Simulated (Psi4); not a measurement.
**BP86/def2-SV(P) (core potential, sweep point 1) run of SnTe (SMILES [Sn][Te])**

What is the energy change on altering one bond length of SnTe at BP86/def2-SV(P) (core potential, sweep point 1)? 

Program for the calculation: Psi4 1.11.

## 1. The structure to begin with

SnTe has 2 atoms, charge 0, and is taken as a singlet. As SMILES, `[Sn][Te]`. Geometry: a GFN2-xTB relaxation, a rough one for these elements and not checked as a minimum.

Bond lengths: Sn1–Te2 2.537 Å.

## 2. The energy at BP86/def2-SV(P) (core potential, sweep point 1)

snte.dat

```
memory 1600 mb

molecule system {
  Sn     0.000000     0.000000     0.000000
  Te     0.000000     0.000000     2.536770
  symmetry c1
}

set basis def2-SV(P)
set puream true
set scf_type pk
set dft_radial_points 99
set dft_spherical_points 590

energy_value, wavefunction = energy('bp86', return_wfn=True)
print_variables()
```

Run with:

```console
$ psi4 -n 1 snte.dat snte.out
```

snte.out:

```text
[...]
    !!!  WARNING: ECP capability is in beta. Please check occupations closely.  !!!
[...]
  Running in c1 symmetry.
[...]
  Nuclear repulsion =  110.142254612660977
[...]
  Multiplicity = 1
[...]
  Nalpha       = 23
  Nbeta        = 23
[...]
    Number of basis functions: 52
[...]
   @RKS iter   1:  -482.26128177604221   -2.75272e+00   1.26135e-02 DIIS/ADIIS
[...]
   @RKS iter  11:  -482.62460974668539   -1.87612e-08   1.04158e-07 DIIS
[...]
    Orbital Energies [Eh]
    ---------------------
    Doubly Occupied:
       1A     -6.026812     2A     -4.915821     3A     -4.200083
       4A     -4.198545     5A     -4.198545     6A     -3.297385
       7A     -3.297385     8A     -3.290790     9A     -1.483392
      10A     -1.481516    11A     -1.481516    12A     -1.479797
      13A     -1.479796    14A     -0.958686    15A     -0.958686
      16A     -0.955312    17A     -0.953814    18A     -0.953814
      19A     -0.559182    20A     -0.398696    21A     -0.226621
      22A     -0.216218    23A     -0.216218
[...]
  @RKS Final Energy:  -482.62460974668539
   => Energetics <=
    Nuclear Repulsion Energy =            110.1422546126609774
    One-Electron Energy =               -1063.7859804411214100
    Two-Electron Energy =                 510.0840392593764818
    DFT Exchange-Correlation Energy =     -39.0649231776014503
    Empirical Dispersion Energy =           0.0000000000000000
    VV10 Nonlocal Energy =                  0.0000000000000000
    Total Energy =                       -482.6246097466853939
[...]
 Multipole Moments:
 ------------------------------------------------------------------------------------
     Multipole            Electronic (a.u.)      Nuclear  (a.u.)        Total (a.u.)
 ------------------------------------------------------------------------------------
 L = 1.  Multiply by 2.5417464519 to convert [e a0] to [Debye]
 Dipole X            :          0.0000042            0.0000000            0.0000042
 Dipole Y            :          0.0000029            0.0000000            0.0000029
 Dipole Z            :         -1.1974564            0.3783470           -0.8191093
 Magnitude           :                                                    0.8191093
[...]
```

Wall time 3.9 s (1 thread of AMD EPYC 7B13 (Zen 3), shared host); peak memory 0.35 GiB.

## 3. The distorted shape

snte.dat

```
memory 1.6 GB

molecule m {
  Sn     0.000000     0.000000    -0.507330
  Te     0.000000     0.000000     2.536770
  symmetry c1
}

set {
  basis                def2-SV(P)
  puream               true
  scf_type             pk
  dft_radial_points    99
  dft_spherical_points 590
}

e = energy("bp86")
print_variables()
```

Run with:

```console
$ psi4 -n 1 snte.dat snte.out
```

snte.out:

```text
[...]
    !!!  WARNING: ECP capability is in beta. Please check occupations closely.  !!!
[...]
  Running in c1 symmetry.
[...]
  Nuclear repulsion =   91.785935821346200
[...]
  Multiplicity = 1
[...]
  Nalpha       = 23
  Nbeta        = 23
[...]
    Number of basis functions: 52
[...]
   @RKS iter   1:  -482.04548534906513   -2.77966e+00   1.38611e-02 ADIIS/DIIS
[...]
   @RKS iter  14:  -482.59079692504343   -6.11033e-09   6.23766e-08 DIIS
[...]
    Orbital Energies [Eh]
    ---------------------
    Doubly Occupied:
       1A     -6.021325     2A     -4.935253     3A     -4.194981
       4A     -4.192538     5A     -4.192538     6A     -3.316520
       7A     -3.316520     8A     -3.310167     9A     -1.476135
      10A     -1.475235    11A     -1.475235    12A     -1.473191
      13A     -1.473190    14A     -0.977315    15A     -0.977315
      16A     -0.971854    17A     -0.971854    18A     -0.970545
      19A     -0.527525    20A     -0.415533    21A     -0.221341
      22A     -0.194975    23A     -0.194975
[...]
  @RKS Final Energy:  -482.59079692504343
   => Energetics <=
    Nuclear Repulsion Energy =             91.7859358213462002
    One-Electron Energy =               -1026.9711286551948888
    Two-Electron Energy =                 491.5665649543490758
    DFT Exchange-Correlation Energy =     -38.9721690455438718
    Empirical Dispersion Energy =           0.0000000000000000
    VV10 Nonlocal Energy =                  0.0000000000000000
    Total Energy =                       -482.5907969250434348
[...]
 Multipole Moments:
 ------------------------------------------------------------------------------------
     Multipole            Electronic (a.u.)      Nuclear  (a.u.)        Total (a.u.)
 ------------------------------------------------------------------------------------
 L = 1.  Multiply by 2.5417464519 to convert [e a0] to [Debye]
 Dipole X            :         -0.0000037            0.0000000           -0.0000037
 Dipole Y            :          0.0000005            0.0000000            0.0000005
 Dipole Z            :         -1.8498825            0.4540129           -1.3958696
 Magnitude           :                                                    1.3958696
[...]
```

It took 4.5 s on 1 thread of AMD EPYC 7B13 (Zen 3), shared host; peak memory 0.35 GiB.

## 4. Summary of results

At BP86/def2-SV(P) (core potential, sweep point 1):

| quantity | value |
| --- | --- |
| first shape: total energy | -482.62461 Eh |
| first shape: dipole moment | 2.08 D |
| first shape: HOMO energy | -5.88 eV |
| first shape: LUMO energy | -3.36 eV |
| first shape: HOMO–LUMO gap | 2.53 eV |
| distorted shape: total energy | -482.59080 Eh |
| distorted shape: dipole moment | 3.55 D |
| distorted shape: HOMO energy | -5.31 eV |
| distorted shape: LUMO energy | -3.97 eV |
| distorted shape: HOMO–LUMO gap | 1.34 eV |
| energy change with the Sn1–Te2 bond stretched from 2.537 to 3.044 Å | 0.920 eV |

With the Sn1–Te2 bond stretched from 2.537 to 3.044 Å the energy rises by 0.92 eV (88.8 kJ/mol). The first shape isn't relaxed at this level, so the change isn't measured from a minimum.
